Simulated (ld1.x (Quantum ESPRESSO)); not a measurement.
# Pseudopotential generation for Br: ultrasoft, PBE

Do these settings give a usable potential? It is generated, then checked for transferability, scattering, ghosts and hardness.

Method: ld1.x (Quantum ESPRESSO) 7.5, PBE, scalar-relativistic.

### Step 1. The design

The settings as typed:

```
element                 : bromine (Br, Z = 35)
type                    : ultrasoft
frozen core             : [Ne]
valence charge          : 25
reference configuration : 3s2 3p6 3d10 4s2 4p5
partial waves           : 3s (bound): rcut 0.75, rcutus 0.90 bohr; 4s (bound): rcut 0.75, rcutus 0.90 bohr; 3p (bound): rcut 1.00, rcutus 1.10 bohr; 4p (bound): rcut 1.00, rcutus 1.10 bohr; 3d (bound): rcut 0.50, rcutus 0.65 bohr; 3d channel at -3.85 Ry: rcut 0.50, rcutus 0.65 bohr
local potential         : all-electron potential smoothed inside 0.85 bohr (lloc = -1)
core correction         : a·sin(br)/r model core, default radius (core density twice the valence density)
augmentation charge     : PSQ, inside the norm-conserving radii
```

The nodes and maxima of the atom's own shells, from an earlier all-electron run, set the scale for the radii.

All-electron outer shells of the reference configuration (PBE, scalar-relativistic, ld1.x):

| shell | level (eV) | outermost node (bohr) | outermost maximum (bohr) |
| --- | --- | --- | --- |
| 2s | -1733.10 | 0.06 | 0.16 |
| 2p | -1528.56 | – | 0.13 |
| 3s | -238.08 | 0.23 | 0.48 |
| 3p | -173.49 | 0.21 | 0.48 |
| 3d | -66.72 | – | 0.43 |
| 4s | -20.13 | 0.67 | 1.41 |
| 4p | -7.86 | 0.70 | 1.66 |

### Step 2. Generation

Br.in reads:

```
 &input
   title='Br', zed=35., rel=1, dft='PBE', iswitch=3,
   config='[Ar] 3d10 4s2 4p5',
   nld=3, rlderiv=1.20, eminld=-19.0, emaxld=5.0, deld=0.04
 /
 &inputp
   pseudotype=3, tm=.true., lloc=-1, rcloc=0.85,
   nlcc=.true.,
   which_augfun='PSQ', rmatch_augfun_nc=.true.,
   file_pseudopw='Br.UPF', file_wfcaegen='ae.wfc', file_wfcncgen='nc.wfc', file_beta='beta', file_chi='chi', file_wfcusgen='us.wfc'
 /
6
3S  1  0   2.00   0.00  0.75  0.90  0.0
4S  2  0   2.00   0.00  0.75  0.90  0.0
3P  2  1   6.00   0.00  1.00  1.10  0.0
4P  3  1   5.00   0.00  1.00  1.10  0.0
3D  3  2  10.00   0.00  0.50  0.65  0.0
3D  3  2   0.00  -3.85  0.50  0.65  0.0
 &test
   configts(1)='3s2 3p6 3d10 4s2 4p5'
 /
```

Command:

```
$ ld1.x < Br.in > Br.out
```

The output, Br.out (without the banner and most projector matrices):

```text
     Program LD1 v.7.5
     --------------------------- All-electron run ----------------------------

     Br
     scalar relativistic calculation

     atomic number is 35.00
     dft =PBE   lsd =0 sic =0 latt =0  beta=0.20 tr2=1.0E-14
     Exchange-correlation= PBE
                           (   1   4   3   4   0   0   0)
     mesh =1213 r(mesh) =  98.95369 a.u. xmin = -7.00 dx = 0.01250
     1 Ry =  13.60569312 eV, c = 137.03599908

     n l     nl                  e(Ry)          e(Ha)          e(eV)
     1 0     1S 1( 2.00)      -978.8645      -489.4322    -13318.1300
     2 0     2S 1( 2.00)      -127.3806       -63.6903     -1733.1013
     2 1     2P 1( 6.00)      -112.3470       -56.1735     -1528.5587
     3 0     3S 1( 2.00)       -17.4982        -8.7491      -238.0753
     3 1     3P 1( 6.00)       -12.7514        -6.3757      -173.4923
     3 2     3D 1(10.00)        -4.9037        -2.4519       -66.7184
     4 0     4S 1( 2.00)        -1.4798        -0.7399       -20.1342
     4 1     4P 1( 5.00)        -0.5777        -0.2888        -7.8596

     final scf error:  9.2E-15 reached in  38 iterations

     Etot =   -5212.829535 Ry,   -2606.414768 Ha,  -70924.158959 eV

     Ekin =    5325.613312 Ry,    2662.806656 Ha,   72458.660419 eV
     Encl =  -12569.667307 Ry,   -6284.833654 Ha, -171019.036043 eV
     Eh   =    2215.406330 Ry,    1107.703165 Ha,   30142.138670 eV
     Exc  =    -184.181870 Ry,     -92.090935 Ha,   -2505.922004 eV

     normalization and overlap integrals

     s(1S/1S) =  1.000000  <r> =   0.0427  <r2> =    0.0025  r(max) =   0.0279
     s(2S/2S) =  1.000000  <r> =   0.1895  <r2> =    0.0424  r(max) =   0.1584
     s(2P/2P) =  1.000000  <r> =   0.1654  <r2> =    0.0335  r(max) =   0.1280
     s(3S/3S) =  1.000000  <r> =   0.5514  <r2> =    0.3498  r(max) =   0.4817
     s(3P/3P) =  1.000000  <r> =   0.5641  <r2> =    0.3728  r(max) =   0.4817
     s(3D/3D) =  1.000000  <r> =   0.5904  <r2> =    0.4326  r(max) =   0.4305
     s(4S/4S) =  1.000000  <r> =   1.6749  <r2> =    3.2214  r(max) =   1.4115
     s(4P/4P) =  1.000000  <r> =   2.1055  <r2> =    5.2358  r(max) =   1.6606

     ------------------------ End of All-electron run ------------------------

     --------------------- Generating US pseudopotential ---------------------

      Generating local potential from pseudized AE potential:
      Matching radius rcloc =   0.8500

      Local pseudo, rcloc= 0.856 Estimated cut-off energy=    33.45 Ry

      Computing core charge for nlcc:

       r > 0.25 : true rho core
       r < 0.25 : rho core = a sin(br)/r    a= 148.45  b=  10.48

      Integrated core pseudo-charge :   4.96
      Wfc-us  3S rcutus= 0.900  Estimated cut-off energy=    67.02 Ry
      Wfc-us  4S rcutus= 0.900  Estimated cut-off energy=   137.07 Ry
      Wfc-us  3P rcutus= 1.099  Estimated cut-off energy=    72.18 Ry
      Wfc-us  4P rcutus= 1.099  Estimated cut-off energy=    55.34 Ry
      Wfc-us  3D rcutus= 0.650  Estimated cut-off energy=   270.99 Ry
      Wfc-us  3D rcutus= 0.650  Estimated cut-off energy=   275.14 Ry

     Q pseudized with Bessel functions
     Expected ecutrho=    1670.9922 due to l1=  2   l2=  2

     ------------------- End of pseudopotential generation -------------------

     [... the all-electron block is printed once more ...]


     Computing logarithmic derivative in   1.20734
     Computing logarithmic derivative in   1.20734
     Computing the partial wave expansion
     R is outside the sphere for l=    0 j= 0.00
     R is outside the sphere for l=    0 j= 0.00
     R is outside the sphere for l=    1 j= 0.00
     R is outside the sphere for l=    1 j= 0.00
     R is outside the sphere for l=    2 j= 0.00
     R is outside the sphere for l=    2 j= 0.00

     ---------------------- Testing the pseudopotential ----------------------

     Br
     scalar relativistic calculation

     atomic number is 35.00   valence charge is 25.00
     dft =PBE   lsd =0 sic =0 latt =0  beta=0.20 tr2=1.0E-14
     mesh =1213 r(mesh) =  98.95369 xmin = -7.00 dx = 0.01250

     n l     nl             e AE (Ry)        e PS (Ry)    De AE-PS (Ry)
     1 0     3S   1( 2.00)      -17.49821      -17.49743       -0.00079
     2 1     3P   1( 6.00)      -12.75145      -12.75070       -0.00075
     3 2     3D   1(10.00)       -4.90371       -4.90304       -0.00067
     2 0     4S   1( 2.00)       -1.47984       -1.47972       -0.00012
     3 1     4P   1( 5.00)       -0.57767       -0.57760       -0.00007

     eps = 4.2E-15  iter =  9

     Etot =   -5212.829535 Ry,   -2606.414768 Ha,  -70924.158959 eV
     Etotps =  -863.847226 Ry,    -431.923613 Ha,  -11753.240257 eV

     Ekin =     337.428178 Ry,     168.714089 Ha,    4590.944248 eV
     Encl =   -1806.166019 Ry,    -903.083010 Ha,  -24574.140590 eV
     Ehrt =     686.101278 Ry,     343.050639 Ha,    9334.883440 eV
     Ecxc =     -96.589344 Ry,     -48.294672 Ha,   -1314.164969 eV
     (Ecc =     -28.394496 Ry,     -14.197248 Ha,    -386.326796 eV)
     Epseu=      15.378681 Ry,       7.689340 Ha,     209.237613 eV

     ---------------------- End of pseudopotential test ----------------------
```

Run time: 2.5 s. Hardware: 1 thread of Neoverse-V1, shared host. (Generation and the later configuration tests together.)

Partial waves on a coarse radial grid (AE all-electron, PS pseudo):

```csv
r (bohr),4p AE,4p PS
0.055,0.1514,-0.0019
0.110,0.2022,-0.0074
0.165,0.1005,-0.0156
0.220,-0.0552,-0.0250
0.275,-0.1954,-0.0341
0.330,-0.2900,-0.0407
0.385,-0.3335,-0.0429
0.440,-0.3317,-0.0388
0.495,-0.2948,-0.0269
0.550,-0.2332,-0.0061
0.605,-0.1559,0.0241
0.660,-0.0699,0.0635
0.715,0.0192,0.1114
0.770,0.1078,0.1664
0.825,0.1930,0.2266
0.880,0.2732,0.2899
0.935,0.3472,0.3539
0.990,0.4143,0.4162
1.045,0.4745,0.4747
1.100,0.5277,0.5277
1.155,0.5742,0.5742
1.210,0.6142,0.6142
1.265,0.6482,0.6482
1.320,0.6764,0.6764
1.375,0.6993,0.6993
1.430,0.7174,0.7174
```

### Step 3. Testing the new file in other configurations

Br.test.in reads:

```
 &input
   title='Br', zed=35., rel=1, dft='PBE', iswitch=2,
   config='[Ar] 3d10 4s2 4p5'
 /
 &test
   file_pseudo='Br.UPF', nconf=8,
   configts(1)='3s2 3p6 3d10 4s2 4p5',
   configts(2)='3s2 3p6 3d10 4s2 4p4',
   configts(3)='3s2 3p6 3d10 4s2 4p3',
   configts(4)='3s2 3p6 3d10 4s2 4p2',
   configts(5)='3s2 3p5 3d10 4s2 4p5',
   configts(6)='3s2 3p6 3d9 4s2 4p6',
   configts(7)='3s2 3p6 3d10 4s2 4p4.5',
   configts(8)='3s2 3p6 3d10 4s2 4p5.3'
 /
```

Command:

```
$ ld1.x < Br.test.in > Br.test.out
```

Br.test.out, the pseudopotential blocks:

```text
     ---------------------- Testing the pseudopotential ----------------------

     Br
     scalar relativistic calculation

     atomic number is 35.00   valence charge is 25.00
     dft =PBE   lsd =0 sic =0 latt =0  beta=0.20 tr2=1.0E-14
     mesh =1213 r(mesh) =  98.95369 xmin = -7.00 dx = 0.01250

     n l     nl             e AE (Ry)        e PS (Ry)    De AE-PS (Ry)
     1 0     3S   1( 2.00)      -17.49821      -17.49743       -0.00079
     2 1     3P   1( 6.00)      -12.75145      -12.75070       -0.00075
     3 2     3D   1(10.00)       -4.90371       -4.90304       -0.00067
     2 0     4S   1( 2.00)       -1.47984       -1.47972       -0.00012
     3 1     4P   1( 5.00)       -0.57767       -0.57760       -0.00007

     eps = 4.4E-15  iter =  9

     Etot =   -5212.829535 Ry,   -2606.414768 Ha,  -70924.158959 eV
     Etotps =  -863.847226 Ry,    -431.923613 Ha,  -11753.240257 eV

     Ekin =     337.428179 Ry,     168.714089 Ha,    4590.944248 eV
     Encl =   -1806.166019 Ry,    -903.083010 Ha,  -24574.140590 eV
     Ehrt =     686.101278 Ry,     343.050639 Ha,    9334.883440 eV
     Ecxc =     -96.589344 Ry,     -48.294672 Ha,   -1314.164969 eV
     (Ecc =     -28.394496 Ry,     -14.197248 Ha,    -386.326796 eV)
     Epseu=      15.378681 Ry,       7.689340 Ha,     209.237613 eV

     ---------------------- End of pseudopotential test ----------------------

     ---------------------- Testing the pseudopotential ----------------------

     Br
     [...]
     n l     nl             e AE (Ry)        e PS (Ry)    De AE-PS (Ry)
     1 0     3S   1( 2.00)      -18.32257      -18.32202       -0.00055
     2 1     3P   1( 6.00)      -13.57565      -13.57524       -0.00041
     3 2     3D   1(10.00)       -5.72681       -5.72660       -0.00021
     2 0     4S   1( 2.00)       -2.23398       -2.23351       -0.00047
     3 1     4P   1( 4.00)       -1.28406       -1.28398       -0.00008

     eps = 7.3E-16  iter =  9

     Etot =   -5211.906836 Ry,   -2605.953418 Ha,  -70911.604995 eV
     Etotps =  -862.924439 Ry,    -431.462220 Ha,  -11740.685109 eV
     dEtot_ae =       0.922699 Ry
     dEtot_ps =       0.922786 Ry,   Delta E=      -0.000087 Ry

     [...]
     ---------------------- End of pseudopotential test ----------------------

     ---------------------- Testing the pseudopotential ----------------------

     Br
     [...]
     n l     nl             e AE (Ry)        e PS (Ry)    De AE-PS (Ry)
     1 0     3S   1( 2.00)      -19.27105      -19.27148        0.00043
     2 1     3P   1( 6.00)      -14.52376      -14.52449        0.00073
     3 2     3D   1(10.00)       -6.67274       -6.67391        0.00117
     2 0     4S   1( 2.00)       -3.07502       -3.07408       -0.00095
     3 1     4P   1( 3.00)       -2.07453       -2.07466        0.00013

     eps = 9.4E-15  iter =  9

     Etot =   -5210.233974 Ry,   -2605.116987 Ha,  -70888.844544 eV
     Etotps =  -861.251275 Ry,    -430.625638 Ha,  -11717.920550 eV
     dEtot_ae =       2.595562 Ry
     dEtot_ps =       2.595951 Ry,   Delta E=      -0.000389 Ry

     [...]
     ---------------------- End of pseudopotential test ----------------------

     ---------------------- Testing the pseudopotential ----------------------

     Br
     [...]
     n l     nl             e AE (Ry)        e PS (Ry)    De AE-PS (Ry)
     1 0     3S   1( 2.00)      -20.32406      -20.32687        0.00280
     2 1     3P   1( 6.00)      -15.57613      -15.57944        0.00332
     3 2     3D   1(10.00)       -7.72172       -7.72584        0.00411
     2 0     4S   1( 2.00)       -3.98388       -3.98247       -0.00141
     3 1     4P   1( 2.00)       -2.93163       -2.93248        0.00085

     eps = 1.4E-15  iter = 10

     Etot =   -5207.736308 Ry,   -2603.868154 Ha,  -70854.862071 eV
     Etotps =  -858.752728 Ry,    -429.376364 Ha,  -11683.926080 eV
     dEtot_ae =       5.093227 Ry
     dEtot_ps =       5.094498 Ry,   Delta E=      -0.001271 Ry

     [...]
     ---------------------- End of pseudopotential test ----------------------

     ---------------------- Testing the pseudopotential ----------------------

     Br
     [...]
     n l     nl             e AE (Ry)        e PS (Ry)    De AE-PS (Ry)
     1 0     3S   1( 2.00)      -19.31899      -19.28713       -0.03186  !
     2 1     3P   1( 5.00)      -14.55761      -14.51770       -0.03991  !
     3 2     3D   1(10.00)       -6.67825       -6.64995       -0.02830  !
     2 0     4S   1( 2.00)       -2.43750       -2.43017       -0.00733  !
     3 1     4P   1( 5.00)       -1.42072       -1.42121        0.00048

     eps = 1.2E-15  iter = 12

     Etot =   -5199.198495 Ry,   -2599.599248 Ha,  -70738.699211 eV
     Etotps =  -850.228685 Ry,    -425.114342 Ha,  -11567.950571 eV
     dEtot_ae =      13.631040 Ry
     dEtot_ps =      13.618541 Ry,   Delta E=       0.012499 Ry

     [...]
     ---------------------- End of pseudopotential test ----------------------

     ---------------------- Testing the pseudopotential ----------------------

     Br
     [...]
     n l     nl             e AE (Ry)        e PS (Ry)    De AE-PS (Ry)
     1 0     3S   1( 2.00)      -18.43349      -18.41006       -0.02344  !
     2 1     3P   1( 6.00)      -13.67006      -13.63997       -0.03009  !
     3 2     3D   1( 9.00)       -5.81012       -5.77559       -0.03453  !
     2 0     4S   1( 2.00)       -1.64405       -1.63734       -0.00671  !
     3 1     4P   1( 6.00)       -0.67360       -0.67368        0.00007

     eps = 9.8E-16  iter = 22

     Etot =   -5208.102769 Ry,   -2604.051384 Ha,  -70859.848024 eV
     Etotps =  -859.134452 Ry,    -429.567226 Ha,  -11689.119710 eV
     dEtot_ae =       4.726767 Ry
     dEtot_ps =       4.712773 Ry,   Delta E=       0.013993 Ry

     [...]
     ---------------------- End of pseudopotential test ----------------------

     ---------------------- Testing the pseudopotential ----------------------

     Br
     [...]
     n l     nl             e AE (Ry)        e PS (Ry)    De AE-PS (Ry)
     1 0     3S   1( 2.00)      -17.89315      -17.89241       -0.00073
     2 1     3P   1( 6.00)      -13.14633      -13.14568       -0.00065
     3 2     3D   1(10.00)       -5.29816       -5.29764       -0.00052
     2 0     4S   1( 2.00)       -1.84438       -1.84411       -0.00028
     3 1     4P   1( 4.50)       -0.91887       -0.91878       -0.00009

     eps = 1.0E-14  iter =  8

     Etot =   -5212.456550 Ry,   -2606.228275 Ha,  -70919.084238 eV
     Etotps =  -863.474208 Ry,    -431.737104 Ha,  -11748.165094 eV
     dEtot_ae =       0.372985 Ry
     dEtot_ps =       0.373018 Ry,   Delta E=      -0.000033 Ry

     [...]
     ---------------------- End of pseudopotential test ----------------------

     ---------------------- Testing the pseudopotential ----------------------

     Br
     [...]
     n l     nl             e AE (Ry)        e PS (Ry)    De AE-PS (Ry)
     1 0     3S   1( 2.00)      -17.28005      -17.27928       -0.00078
     2 1     3P   1( 6.00)      -12.53330      -12.53254       -0.00076
     3 2     3D   1(10.00)       -4.68571       -4.68501       -0.00070
     2 0     4S   1( 2.00)       -1.27532       -1.27527       -0.00004
     3 1     4P   1( 5.30)       -0.38640       -0.38634       -0.00006

     eps = 7.5E-15  iter =  9

     Etot =   -5212.973845 Ry,   -2606.486922 Ha,  -70926.122387 eV
     Etotps =  -863.991545 Ry,    -431.995772 Ha,  -11755.203821 eV
     dEtot_ae =      -0.144309 Ry
     dEtot_ps =      -0.144319 Ry,   Delta E=       0.000010 Ry

     [...]
     ---------------------- End of pseudopotential test ----------------------
```

Excitation and ionisation energies from 3s2 3p6 3d10 4s2 4p5, with the error of the potential.

| valence configuration | charge | ΔE all-electron (eV) | error AE − PS (meV) |
| --- | --- | --- | --- |
| 3s2 3p6 3d10 4s2 4p4 | +1 | 12.554 | -1.2 |
| 3s2 3p6 3d10 4s2 4p3 | +2 | 35.314 | -5.3 |
| 3s2 3p6 3d10 4s2 4p2 | +3 | 69.297 | -17 |
| 3s2 3p5 3d10 4s2 4p5 | +1 | 185.460 | +170 |
| 3s2 3p6 3d9 4s2 4p6 | 0 | 64.311 | +190 |
| 3s2 3p6 3d10 4s2 4p4.5 | +0.5 | 5.075 | -0.4 |
| 3s2 3p6 3d10 4s2 4p5.3 | -0.3 | -1.963 | +0.1 |

### Step 4. Scattering by logarithmic derivatives

Taken from the files of the generation run. The phase is arctan(r·u′/u) with u = r·R, unwrapped, with energies in Ry. A pole is an energy at which the radial function vanishes at the test radius. The pseudo phase is shifted by a multiple of π to meet the all-electron one at the reference energy. Levels narrower than the energy grid can be missing from the poles. The last column is the largest difference on the grid between −1 and +1 Ry.

```tsv
channel	radius (bohr)	reference (Ry)	poles AE	poles PS	window around the reference with phases within 0.05 rad (Ry)	largest difference near zero (rad)
s	1.21	-1.48	-17.12	-17.12	the whole range	0.001
p	1.21	-0.58	-12.23	-12.23	below 3.5	0.002
d	1.21	-4.90	-4.10	-4.10	the whole range	0.001
```

Phases (rad) along the scan:

```csv
E (Ry),p AE,p PS,d AE,d PS
-19.00,1.340,1.338,1.373,1.373
-18.04,1.327,1.325,1.367,1.367
-17.08,1.309,1.307,1.361,1.361
-16.12,1.284,1.281,1.354,1.354
-15.16,1.239,1.236,1.346,1.346
-14.20,1.124,1.120,1.336,1.336
-13.24,0.015,0.009,1.326,1.326
-12.28,-1.558,-1.558,1.313,1.313
-11.32,-1.696,-1.697,1.297,1.297
-10.36,-1.750,-1.751,1.278,1.278
-9.40,-1.784,-1.785,1.252,1.252
-8.44,-1.811,-1.813,1.213,1.213
-7.48,-1.837,-1.839,1.147,1.146
-6.52,-1.864,-1.865,0.988,0.988
-5.56,-1.893,-1.895,0.134,0.134
-4.60,-1.927,-1.928,-1.402,-1.402
-3.64,-1.968,-1.969,-1.652,-1.652
-2.68,-2.019,-2.020,-1.747,-1.747
-1.72,-2.086,-2.086,-1.807,-1.808
-0.76,-2.178,-2.178,-1.858,-1.859
0.20,-2.311,-2.311,-1.909,-1.910
1.16,-2.512,-2.516,-1.968,-1.969
2.12,-2.819,-2.835,-2.040,-2.042
3.08,-3.237,-3.276,-2.137,-2.140
4.04,-3.659,-3.717,-2.278,-2.284
5.00,-3.973,-4.037,-2.496,-2.507
```

### Step 5. Plane-wave convergence, by spherical Bessel functions

A separate test, outside the generator: the pseudo-atom's Hamiltonian at the reference potential is diagonalised in spherical Bessel functions j_l(qr) that vanish at 20 bohr, with q² up to the cutoff.

All-electron valence levels (Ry): 3s -17.4982, 4s -1.4798, 3p -12.7515, 4p -0.5777, 3d -4.9037. The lowest levels of each channel (Ry) by cutoff; the last column sums, over occupied levels, occupation times the distance from the level at 400 Ry. A positive value at high cutoff is not a bound level.

```csv
cutoff (Ry),s #1,s #2,p #1,p #2,d #1,f #1,Σ f·Δε (mRy)
8,-11.4699,-0.5322,-1.1844,0.0188,0.0696,0.1178,136063.1
18,-15.7202,-1.0344,-2.2766,-0.0192,0.0617,0.1178,119736.3
35,-17.2177,-1.3172,-11.2084,-0.5485,-0.1345,0.1178,57976.2
55,-17.4747,-1.4163,-12.7110,-0.5772,-0.6914,0.1178,42536.3
90,-17.4971,-1.4680,-12.7495,-0.5776,-2.2280,0.1178,26788.6
140,-17.4980,-1.4795,-12.7513,-0.5777,-4.2240,0.1178,6792.4
230,-17.4982,-1.4799,-12.7514,-0.5777,-4.8924,0.1178,107.0
400,-17.4982,-1.4799,-12.7515,-0.5777,-4.9030,0.1178,0.0
```

The sum stays within 10 mRy only somewhere over 300 Ry and within 1 mRy only somewhere over 300 Ry. The sum leaves out empty levels, which can need more. Ghost test: no level below the all-electron spectrum of its channel (s, p, d, f tested).

### Step 6. Summary of results

| quantity | value |
| --- | --- |
| cutoffs for 10 and 1 mRy, occupied levels | over 300 Ry and over 300 Ry |
| bound ghosts | none found |
| largest miss of a reference level | 11 meV (3s) |
| largest test error (AE − PS) | +190 meV, for 3s2 3p6 3d9 4s2 4p6 |
| largest phase difference near zero energy, channels read | 0.002 rad |
| lowest eigenvalue of the overlap (Bessel basis) | 0.049 (s) |
| density cutoff estimated by the generator | 1671 Ry |

The worst unpolarised test, 3s2 3p6 3d9 4s2 4p6, is off by 190 meV on 64.3 eV; by total energies transferability rates as fair for so large an energy. That test lies far up in energy; among those under 40 eV, nearer to bonding, the largest error is 5.3 meV. By its cutoff, over 300 Ry for the looser tolerance, it is very hard. The slowest occupied level is 3d: taken alone it needs over 300 Ry to come within 1 mRy, against 140 Ry for 4s. The Bessel-basis test finds no level below the valence levels. Near zero energy the phases of the channels with partial waves agree within 0.002 rad. All of this concerns the isolated atom, not yet a solid.
